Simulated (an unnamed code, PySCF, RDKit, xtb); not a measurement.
# C8H6: ranking a sample of isomers

Which of a sample of isomers of C8H6 is the most stable in the gas at 298.15 K, and what are its properties? The sample is small against all isomers, and the most stable one of this formula need not be in it.

Plan: many cheap relaxations first (GFN2-xTB), then density-functional screening, relaxation at PBE-D3(BJ)/def2-SVP, vibrations (at GFN2-xTB) and a final energy. The numbers are computed, not measured.

**1. Possible bonding patterns**

Isomers were taken from a list of plausible structures; this is a sample, not all of them. That gives 14 candidates, of which 2 could not be built in three dimensions.

| label | SMILES | spin |
| --- | --- | --- |
| c008 | C#CC1=C[C@@H]2C=C[C@H]12 | singlet |
| c028 | C#CC1(C#C)CC1=C | singlet |
| c037 | C#CC#CCC#CC | singlet |
| c438 | C#CCC(C#C)C#C | singlet |
| c536 | C#CC(=C=CC)C#C | singlet |
| c562 | C#C[C@@]12[C@@H]3[C@H]4[C@@H]3[C@@H]1[C@H]42 | singlet |
| c599 | C=Cc1cc2ccc1-2 | singlet |
| c626 | C#C[C@]12C=C[C@H]1C=C2 | singlet |
| c651 | C#CC#CCCC#C | singlet |
| c760 | C#CC1=CC(=C)C=C1 | singlet |
| c813 | C#CC#C/C=C/C=C | singlet |
| c856 | C#CC1=C(C#C)CC1 | singlet |

Candidates are built by distance geometry, with a force field where one applies, in up to four conformers (letters a to d).

**2. Search with GFN2-xTB**

All 14 starts are relaxed the same way. One of them, c536a (taken from a list of plausible isomers, embedded by distance geometry and MMFF94), in full:

The input, start.xyz:

```xyz
14
c536a
C      1.224141     2.804652    -1.087110
C      0.905802     2.083078    -0.149717
C      0.479997     1.249887     0.969911
C      0.428665     0.000777     0.742579
C      0.390557    -1.308771     0.574127
C      0.707136    -2.035142    -0.677795
C      0.167499     1.731477     2.228156
C     -0.121371     2.197034     3.311180
H      1.504709     3.334349    -1.881283
H      0.117711    -1.931709     1.439842
H     -0.143293    -2.555592    -1.033972
H      1.515736    -2.690030    -0.527149
H      1.027694    -1.282304    -1.483122
H     -0.378599     2.570699     4.273680
```

On the command line:

```sh
$ xtb start.xyz --gfn 2 --opt
```

What it wrote, shortened:

```text
* xtb version 6.7.1
[...]
          :  # basis functions                  38          :
[...]
          :  # electrons                        38          :
[...]
          :  Hamiltonian                  GFN2-xTB          :
[...]
          :  net charge                          0          :
          :  unpaired electrons                  0          :
[...]
   *** convergence criteria satisfied after 17 iterations ***
[...]
   *** GEOMETRY OPTIMIZATION CONVERGED AFTER 53 ITERATIONS ***
[...]
   *** convergence criteria satisfied after 3 iterations ***
[...]
         ::                     SUMMARY                     ::
         :::::::::::::::::::::::::::::::::::::::::::::::::::::
         :: total energy             -19.973292667459 Eh    ::
         :: gradient norm              0.000713599895 Eh/a0 ::
         :: HOMO-LUMO gap              3.659622457399 eV    ::
         ::.................................................::
         :: SCC energy               -20.498776214947 Eh    ::
         :: -> isotropic ES            0.003667075422 Eh    ::
         :: -> anisotropic ES          0.001693637162 Eh    ::
         :: -> anisotropic XC          0.025944670607 Eh    ::
         :: -> dispersion             -0.009038414131 Eh    ::
         :: repulsion energy           0.525483547487 Eh    ::
         :: add. restraining           0.000000000000 Eh    ::
         :: total charge               0.000000000000 e     ::
         :::::::::::::::::::::::::::::::::::::::::::::::::::::
[...]
        19        2.0000           -0.3727734             -10.1437 (HOMO)
        20                         -0.2382848              -6.4841 (LUMO)
[...]
     #   Z          covCN         q      C6AA      α(0)
     1   6          1.909    -0.104    34.001     9.417
     2   6          1.992    -0.013    31.388     9.048
     3   6          2.942     0.057    26.719     8.478
     4   6          2.004    -0.021    31.592     9.077
     5   6          2.883    -0.034    28.849     8.806
     6   6          3.757    -0.094    22.356     6.741
     7   6          1.992    -0.013    31.388     9.048
     8   6          1.909    -0.105    34.002     9.417
     9   1          0.928     0.072     2.059     2.244
    10   1          0.925     0.048     2.349     2.397
    11   1          0.925     0.046     2.365     2.405
    12   1          0.925     0.046     2.370     2.407
    13   1          0.925     0.042     2.417     2.431
    14   1          0.928     0.072     2.059     2.244
[...]
molecular dipole:
                 x           y           z       tot (Debye)
 q only:       -0.003      -0.433      -0.117
   full:        0.001      -0.445      -0.116       1.169
molecular quadrupole (traceless):
[...]
          | TOTAL ENERGY              -19.973292667459 Eh   |
          | GRADIENT NORM               0.000713599895 Eh/α |
          | HOMO-LUMO GAP               3.659622457399 eV   |
           -------------------------------------------------
[...]
```

**3. The minima found**

14 of the 14 relaxations converged. 14 distinct structures remain:

| label | start | SMILES after | spin | energy (kcal/mol) |
| --- | --- | --- | --- | --- |
| c760a | drawn | C#CC1=CC(=C)C=C1 | singlet | 0.0 |
| c008a | drawn | C#CC1=C[C@@H]2C=C[C@H]12 | singlet | 29.4 |
| c856a | drawn | C#CC1=C(C#C)CC1 | singlet | 29.4 |
| c813a | drawn | C#CC#C/C=C/C=C | singlet | 31.8 |
| c626a | drawn | C#C[C@]12C=C[C@H]1C=C2 | singlet | 33.8 |
| c037a | drawn | C#CC#CCC#CC | singlet | 38.2 |
| c562a | drawn | C#C[C@@]12[C@@H]3[C@H]4[C@@H]3[C@@H]1[C@H]42 | singlet | 39.0 |
| c651a | drawn | C#CC#CCCC#C | singlet | 43.6 |
| c651b | drawn | C#CC#CCCC#C | singlet | 44.1 |
| c028a | drawn | C#CC1(C#C)CC1=C | singlet | 47.1 |
| c536a | drawn | C#CC(=C=CC)C#C | singlet | 47.2 |
| c438a | drawn | C#CCC(C#C)C#C | singlet | 52.7 |
| c438b | drawn | C#CCC(C#C)C#C | singlet | 53.3 |
| c599a | drawn | C=Cc1cc2ccc1-2 | singlet | 65.7 |

**4. Screening with a density functional**

A choice of the minima (the low ones first, few conformers of a pattern, up to a cap) and the lowest that fell apart get a single point at r2SCAN-D4/def2-SVP on the tight-binding geometry, and one at HF/STO-3G for comparison. The lowest singlets are also tried as triplets at the same geometry (label ending in t). The first, c760a:

The input, input.yaml:

```yaml
basis:
  gaussian: {orbitals: def2-SVP}
crystal:
  periodic: [false, false, false]
  atoms:
    - {symbol: C, position_ang: [-0.749248, 3.509588, -0.250032]}
    - {symbol: C, position_ang: [-0.300129, 2.427945, 0.021797]}
    - {symbol: C, position_ang: [0.216045, 1.176151, 0.388509]}
    - {symbol: C, position_ang: [0.503084, 0.123196, -0.414738]}
    - {symbol: C, position_ang: [1.014983, -0.955736, 0.417139]}
    - {symbol: C, position_ang: [1.411238, -2.166470, 0.014159]}
    - {symbol: C, position_ang: [1.006261, -0.445266, 1.790177]}
    - {symbol: C, position_ang: [0.535306, 0.809643, 1.774061]}
    - {symbol: H, position_ang: [-1.134655, 4.449892, -0.509765]}
    - {symbol: H, position_ang: [0.383891, 0.066153, -1.480102]}
    - {symbol: H, position_ang: [1.380922, -2.455018, -1.023495]}
    - {symbol: H, position_ang: [1.775994, -2.901745, 0.712338]}
    - {symbol: H, position_ang: [1.331513, -1.015214, 2.640145]}
    - {symbol: H, position_ang: [0.397031, 1.474326, 2.607683]}
magnetization: {spin_polarized: false}
hamiltonian: {xc: r2scan, dispersion: d4}
scf: {lower_state_search: off}
```

On the command line:

```sh
$ dft run input.yaml --threads 4 --pin off --max-ram 7830MiB --events-out events.jsonl --progress --plain --runs-dir runs
```

What it wrote, shortened:

```text
Warning: RAYON_NUM_THREADS=4 ignored (pool sized by the plan → 4); use --threads N
Functional definition: r2SCAN
  name "r2SCAN"
[...]
1612 factors; their error is unknown
[...]
mean field -8379.02717399 eV, -307.9235691355 hartree, gradient 3.1e-6 eV, S^2 0.000000; 0 other end points of the search recorded, 0 dependent functions left out
reference -8379.02718496 eV, -307.9235695385 hartree; 27, 27 occupied and 115, 115 virtual orbitals, 1612 factors
Total energy: -8379.12482622 eV, -307.9271577886 hartree
Checks for a lower state left out: stability, starts, cluster_reference, orbital_swaps, neighbouring_geometries, increment
```

Wall time 1.9 s (4 threads of Arm Neoverse V1, shared host); peak memory 0.18 GiB.

Relative energies in kcal/mol, each column from its lowest structure that stays in one piece:

| label | SMILES | spin | GFN2-xTB | HF/STO-3G | r2SCAN-D4/def2-SVP |
| --- | --- | --- | --- | --- | --- |
| c760a | C#CC1=CC(=C)C=C1 | singlet | 0.0 | 0.0 | 0.0 |
| c813a | C#CC#C/C=C/C=C | singlet | 31.8 | 42.5 | 30.2 |
| c760at | C#CC1=CC(=C)C=C1 | triplet | – | – | 42.4 |
| c856a | C#CC1=C(C#C)CC1 | singlet | 29.4 | 29.9 | 43.0 |
| c008a | C#CC1=C[C@@H]2C=C[C@H]12 | singlet | 29.4 | 31.8 | 46.3 |
| c813at | C#CC#C/C=C/C=C | triplet | – | – | 80.2 |
| c856at | C#CC1=C(C#C)CC1 | triplet | – | – | 101.4 |

**5. Third filter: density-functional geometries**

3 candidates are relaxed at PBE-D3(BJ)/def2-SVP (chosen among the lowest in one piece, with other spins of them). The first, c760a:

input.yaml: that of step 4 with these lines changed.

```diff
@@ -1,3 +1 @@
-basis:
-  gaussian: {orbitals: def2-SVP}
 crystal:
@@ -19,4 +17,11 @@
     - {symbol: H, position_ang: [0.397031, 1.474326, 2.607683]}
-magnetization: {spin_polarized: false}
-hamiltonian: {xc: r2scan, dispersion: d4}
-scf: {lower_state_search: off}
+basis:
+  gaussian:
+    orbitals: def2-SVP
+hamiltonian:
+  xc: {name: PBE}
+  dispersion: d3bj
+scf:
+  lower_state_search: off
+relax:
+  f_tol: 0.006
```

On the command line:

```sh
$ dft run input.yaml --threads 4 --pin off --max-ram 7830MiB --events-out events.jsonl --progress --plain --runs-dir runs
```

What it wrote, shortened:

```text
Warning: RAYON_NUM_THREADS=4 ignored (pool sized by the plan → 4); use --threads N
[...]
Functional definition: PBE
  name "PBE"
[...]
1612 factors; their error is unknown
[...]
mean field -8373.31069708 eV, -307.7134924837 hartree, gradient 4.4e-6 eV, S^2 0.000000; 0 other end points of the search recorded, 0 dependent functions left out
[...]
reference -8373.31073258 eV, -307.7134937885 hartree; 27, 27 occupied and 115, 115 virtual orbitals, 1612 factors
relax step   1: F+E_penalty+E_count = -8373.68049831 eV  Δ(F+E_penalty+E_count) = +0.000e0 eV  max|allowed force component| = 1.720e0 eV/Å  Δτ_max = 0.0000 Å  (21 SCF iters, accepted)
[...]
relax step   7: F+E_penalty+E_count = -8373.85206676 eV  Δ(F+E_penalty+E_count) = -2.932e-5 eV  max|allowed force component| = 1.105e-2 eV/Å  Δτ_max = 0.0030 Å  (25 SCF iters, accepted)
[...]
Atom 5 at     1.422213    -2.195009     0.004459 Å, force     0.000187    -0.000588    -0.000763 eV/Å
Atom 6 at     1.016220    -0.466512     1.810603 Å, force     0.000254     0.000541     0.000745 eV/Å
Atom 7 at     0.537846     0.809457     1.799965 Å, force     0.000022    -0.000368    -0.000532 eV/Å
Atom 8 at    -1.162947     4.520529    -0.552573 Å, force    -0.000092     0.000279    -0.000230 eV/Å
Atom 9 at     0.373815     0.072127    -1.509138 Å, force    -0.000266    -0.000025     0.000313 eV/Å
Atom 10 at     1.386844    -2.478446    -1.059038 Å, force    -0.000123     0.000325     0.000344 eV/Å
Atom 11 at     1.797171    -2.944372     0.718923 Å, force     0.000167    -0.000287    -0.000105 eV/Å
Atom 12 at     1.348866    -1.046737     2.680469 Å, force    -0.000245    -0.000045     0.000111 eV/Å
Atom 13 at     0.401329     1.479919     2.658221 Å, force     0.000084    -0.000196     0.000421 eV/Å
Dipole moment:     0.078364    -0.214403    -0.013300 e Å
Checks for a lower state left out: stability, starts, cluster_reference, orbital_swaps, neighbouring_geometries, increment
```

It took 9.3 s on 4 threads of Arm Neoverse V1, shared host; peak memory 0.18 GiB.

Energy change by step (eV): 0.0000, -0.1618, -0.1713, -0.1714, -0.1715, -0.1715, -0.1716, -0.1716.

After the run. Bond lengths: C1–C2 1.228 Å, C2–C3 1.417 Å, C3–C4 1.381 Å, C4–C5 1.467 Å, C5–C6 1.359 Å, C5–C7 1.477 Å, C3–C8 1.489 Å, C7–C8 1.363 Å, C1–H9 1.081 Å, C4–H10 1.096 Å, C6–H11 1.101 Å, C6–H12 1.101 Å, C7–H13 1.097 Å, C8–H14 1.098 Å. Some angles: C1–C2–C3 178.5°, C2–C3–C4 127.6°, C2–C3–C8 124.2°, C4–C3–C8 108.3°, C3–C4–C5 107.9°, C4–C5–C6 126.6°, C4–C5–C7 106.9°, C6–C5–C7 126.5°, C5–C7–C8 108.1°, C3–C8–C7 108.9°.

**6. After refinement**

| label | spin | r2SCAN-D4/def2-SVP (kcal/mol) | PBE-D3(BJ)/def2-SVP, relaxed (kcal/mol) | time |
| --- | --- | --- | --- | --- |
| c760a | singlet | 0.0 | 0.0 | 9.3 s |
| c813a | singlet | 30.2 | 29.2 | 9 s |
| c760at | triplet | 42.4 | 33.4 | 32 s |

c760a: Bond lengths: C1–C2 1.228 Å, C2–C3 1.417 Å, C3–C4 1.381 Å, C4–C5 1.467 Å, C5–C6 1.359 Å, C5–C7 1.477 Å, C3–C8 1.489 Å, C7–C8 1.363 Å, C1–H9 1.081 Å, C4–H10 1.096 Å, C6–H11 1.101 Å, C6–H12 1.101 Å, C7–H13 1.097 Å, C8–H14 1.098 Å. Some angles: C1–C2–C3 178.5°, C2–C3–C4 127.6°, C2–C3–C8 124.2°, C4–C3–C8 108.3°, C3–C4–C5 107.9°, C4–C5–C6 126.6°, C4–C5–C7 106.9°, C6–C5–C7 126.5°, C5–C7–C8 108.1°, C3–C8–C7 108.9°.

c813a: Bond lengths: C1–C2 1.233 Å, C2–C3 1.362 Å, C3–C4 1.241 Å, C4–C5 1.406 Å, C5–C6 1.372 Å, C6–C7 1.445 Å, C7–C8 1.356 Å, C1–H9 1.081 Å, C5–H10 1.107 Å, C6–H11 1.104 Å, C7–H12 1.105 Å, C8–H13 1.102 Å, C8–H14 1.100 Å. Some angles: C1–C2–C3 180.0°, C2–C3–C4 179.6°, C3–C4–C5 178.3°, C4–C5–C6 124.9°, C5–C6–C7 123.5°, C6–C7–C8 124.2°, C2–C1–H9 180.0°, C4–C5–H10 116.7°, C6–C5–H10 118.5°, C5–C6–H11 118.8°.

c760at: Bond lengths: C1–C2 1.234 Å, C2–C3 1.401 Å, C3–C4 1.491 Å, C4–C5 1.425 Å, C5–C6 1.400 Å, C5–C7 1.456 Å, C3–C8 1.403 Å, C7–C8 1.424 Å, C1–H9 1.081 Å, C4–H10 1.098 Å, C6–H11 1.099 Å, C6–H12 1.099 Å, C7–H13 1.099 Å, C8–H14 1.097 Å. Some angles: C1–C2–C3 178.6°, C2–C3–C4 124.8°, C2–C3–C8 128.2°, C4–C3–C8 107.0°, C3–C4–C5 109.0°, C4–C5–C6 127.6°, C4–C5–C7 105.2°, C6–C5–C7 127.2°, C5–C7–C8 110.4°, C3–C8–C7 108.4°.

**7. Harmonic analysis of the finalists**

The lowest few in one piece go on as finalists. In this search the thermal terms come from GFN2-xTB at its own nearest minimum. The first, c760a:

The input, start.xyz:

```xyz
14
c760a
C     -0.764907     3.553431    -0.279974
C     -0.312998     2.451332     0.017812
C      0.209265     1.190024     0.398210
C      0.501244     0.117732    -0.421160
C      1.018274    -0.966030     0.421096
C      1.422213    -2.195009     0.004459
C      1.016220    -0.466512     1.810603
C      0.537846     0.809457     1.799965
H     -1.162947     4.520529    -0.552573
H      0.373815     0.072127    -1.509138
H      1.386844    -2.478446    -1.059038
H      1.797171    -2.944372     0.718923
H      1.348866    -1.046737     2.680469
H      0.401329     1.479919     2.658221
```

On the command line:

```sh
$ xtb start.xyz --gfn 2 --ohess tight
```

What it wrote, shortened:

```text
* xtb version 6.7.1
[...]
          :  # basis functions                  38          :
[...]
          :  # electrons                        38          :
[...]
          :  Hamiltonian                  GFN2-xTB          :
[...]
          :  net charge                          0          :
          :  unpaired electrons                  0          :
[...]
   *** convergence criteria satisfied after 12 iterations ***
[...]
   *** GEOMETRY OPTIMIZATION CONVERGED AFTER 8 ITERATIONS ***
[...]
   *** convergence criteria satisfied after 3 iterations ***
[...]
         ::                     SUMMARY                     ::
         :::::::::::::::::::::::::::::::::::::::::::::::::::::
         :: total energy             -20.048475016608 Eh    ::
         :: gradient norm              0.000068623066 Eh/a0 ::
         :: HOMO-LUMO gap              2.142102403928 eV    ::
         ::.................................................::
         :: SCC energy               -20.504515872647 Eh    ::
         :: -> isotropic ES            0.002224223903 Eh    ::
         :: -> anisotropic ES          0.001544218910 Eh    ::
         :: -> anisotropic XC          0.020772028769 Eh    ::
         :: -> dispersion             -0.010493234249 Eh    ::
         :: repulsion energy           0.456040856038 Eh    ::
         :: add. restraining           0.000000000000 Eh    ::
         :: total charge               0.000000000000 e     ::
         :::::::::::::::::::::::::::::::::::::::::::::::::::::
[...]
        19        2.0000           -0.3705795             -10.0840 (HOMO)
        20                         -0.2918587              -7.9419 (LUMO)
[...]
molecular dipole:
                 x           y           z       tot (Debye)
 q only:        0.108      -0.302      -0.040
   full:        0.111      -0.312      -0.043       0.849
molecular quadrupole (traceless):
[...]
          | TOTAL ENERGY              -20.048475016598 Eh   |
          | TOTAL ENTHALPY            -19.936223990804 Eh   |
          | TOTAL FREE ENERGY         -19.975897946294 Eh   |
          | GRADIENT NORM               0.000068601313 Eh/α |
[...]
```

**8. Zero-point energy and free-energy terms**

As xtb prints them, at 298.15 K, with its own treatment of low modes:

| label | SMILES | spin | lowest mode (cm⁻¹) | zero-point (kcal/mol) | G − E (kcal/mol) |
| --- | --- | --- | --- | --- | --- |
| c760a | C#CC1=CC(=C)C=C1 | singlet | 109 | 65.2 | 45.5 |
| c813a | C#CC#C/C=C/C=C | singlet | 63 | 63.4 | 42.3 |
| c760at | [CH][C][C]1[CH][CH][C]([CH2])[CH]1 ‡ | triplet | 112 | 63.2 | 43.4 |

‡ marks the bonded skeleton alone, with all bonds drawn single: no Lewis structure was assigned that passes a check against the bond lengths.

**9. Last filter: a higher level**

Each finalist gets a single point at CCSD(T)/def2-SVP + MP2/def2-TZVPP - MP2/def2-SVP.

c760a, CCSD(T)/def2-SVP:

The input, input.yaml:

```yaml
crystal:
  periodic: [false, false, false]
  atoms:
    - {symbol: C, position_ang: [-0.764907, 3.553431, -0.279974]}
    - {symbol: C, position_ang: [-0.312998, 2.451332, 0.017812]}
    - {symbol: C, position_ang: [0.209265, 1.190024, 0.398210]}
    - {symbol: C, position_ang: [0.501244, 0.117732, -0.421160]}
    - {symbol: C, position_ang: [1.018274, -0.966030, 0.421096]}
    - {symbol: C, position_ang: [1.422213, -2.195009, 0.004459]}
    - {symbol: C, position_ang: [1.016220, -0.466512, 1.810603]}
    - {symbol: C, position_ang: [0.537846, 0.809457, 1.799965]}
    - {symbol: H, position_ang: [-1.162947, 4.520529, -0.552573]}
    - {symbol: H, position_ang: [0.373815, 0.072127, -1.509138]}
    - {symbol: H, position_ang: [1.386844, -2.478446, -1.059038]}
    - {symbol: H, position_ang: [1.797171, -2.944372, 0.718923]}
    - {symbol: H, position_ang: [1.348866, -1.046737, 2.680469]}
    - {symbol: H, position_ang: [0.401329, 1.479919, 2.658221]}
basis:
  gaussian:
    orbitals: def2-SVP
correlation:
  method: ccsd_t
  frozen_orbitals: {C: 1, H: 0}
```

On the command line:

```sh
$ dft run input.yaml --threads 4 --pin off --max-ram 7830MiB --events-out events.jsonl --progress --plain --runs-dir runs
```

What it wrote, shortened:

```text
Warning: RAYON_NUM_THREADS=4 ignored (pool sized by the plan → 4); use --threads N
Functional definition: HF
  name "HF"
[...]
1481 factors; integrals over basis functions are off by at most 1.3e-3 eV
[...]
mean field -8329.12520871 eV, -306.0897057361 hartree, gradient 2.9e-6 eV, S^2 0.000000; 0 other end points of the search recorded, 0 dependent functions left out; unrestricted orbitals would lower it
8 core orbitals not correlated: weight in the atoms' cores, before any rotation towards them, 1.000 or more for the frozen orbitals, at most 0.000 for the correlated occupied ones
reference -8329.12520871 eV, -306.0897057361 hartree; 19, 19 occupied and 115, 115 virtual orbitals, 1481 factors
second order -28.01936171 eV of doubles, -0.00000000 eV of singles
cycle   1  -28.17263270 eV  change   -1.5e-1 eV  update   1.4e-1
[...]
cycle  11  -29.29779172 eV  change    1.3e-5 eV  update   2.2e-5
perturbative correction -1.39869974 eV, -0.0514012676 hartree
Total energy: -8359.82170018 eV, -307.2177809908 hartree
```

Run time: 30 s. Hardware: 4 threads of Arm Neoverse V1, shared host; peak memory 1.2 GiB.

**10. c760a at MP2/def2-TZVPP**

The input, input.yaml:

```yaml
basis:
  gaussian: {orbitals: def2-TZVPP}
crystal:
  periodic: [false, false, false]
  atoms:
    - symbol: C
      position_ang: [-0.764907, 3.553431, -0.279974]
    - symbol: C
      position_ang: [-0.312998, 2.451332, 0.017812]
    - symbol: C
      position_ang: [0.209265, 1.190024, 0.398210]
    - symbol: C
      position_ang: [0.501244, 0.117732, -0.421160]
    - symbol: C
      position_ang: [1.018274, -0.966030, 0.421096]
    - symbol: C
      position_ang: [1.422213, -2.195009, 0.004459]
    - symbol: C
      position_ang: [1.016220, -0.466512, 1.810603]
    - symbol: C
      position_ang: [0.537846, 0.809457, 1.799965]
    - symbol: H
      position_ang: [-1.162947, 4.520529, -0.552573]
    - symbol: H
      position_ang: [0.373815, 0.072127, -1.509138]
    - symbol: H
      position_ang: [1.386844, -2.478446, -1.059038]
    - symbol: H
      position_ang: [1.797171, -2.944372, 0.718923]
    - symbol: H
      position_ang: [1.348866, -1.046737, 2.680469]
    - symbol: H
      position_ang: [0.401329, 1.479919, 2.658221]
correlation: {method: mp2, frozen_orbitals: {C: 1, H: 0}}
```

On the command line:

```sh
$ dft run input.yaml --threads 4 --pin off --max-ram 7830MiB --events-out events.jsonl --progress --plain --runs-dir runs
```

What it wrote:

```text
Warning: RAYON_NUM_THREADS=4 ignored (pool sized by the plan → 4); use --threads N
[... 2 set-up lines as earlier in the session ...]
  exchange = exact_x
  correlation = 0
2021 factors; integrals over basis functions are off by at most 9.5e-4 eV
mean field evaluation 1: about -8332.8780 eV, gradient 4.0e1 eV
mean field evaluation 2: about -8333.3848 eV, gradient 3.9e1 eV
mean field evaluation 4: about -8338.0949 eV, gradient 6.9e0 eV
mean field evaluation 8: about -8338.2311 eV, gradient 5.0e-1 eV
mean field evaluation 16: about -8305.4431 eV, gradient 5.3e1 eV
mean field -8338.23216414 eV, -306.4243801753 hartree, gradient 2.6e-6 eV, S^2 0.000000; 1 other end points of the search recorded, 0 dependent functions left out; unrestricted orbitals would lower it
8 core orbitals not correlated: weight in the atoms' cores, before any rotation towards them, 1.000 or more for the frozen orbitals, at most 0.000 for the correlated occupied ones
reference -8338.23216414 eV, -306.4243801753 hartree; 19, 19 occupied and 305, 305 virtual orbitals, 2021 factors
second order -33.80476029 eV of doubles, -0.00000000 eV of singles
Total energy: -8372.03692443 eV, -307.6666822022 hartree
```

Run time: 12 s. Hardware: 4 threads of Arm Neoverse V1, shared host; peak memory 1.1 GiB.

(Continued in part 2 of 2.)
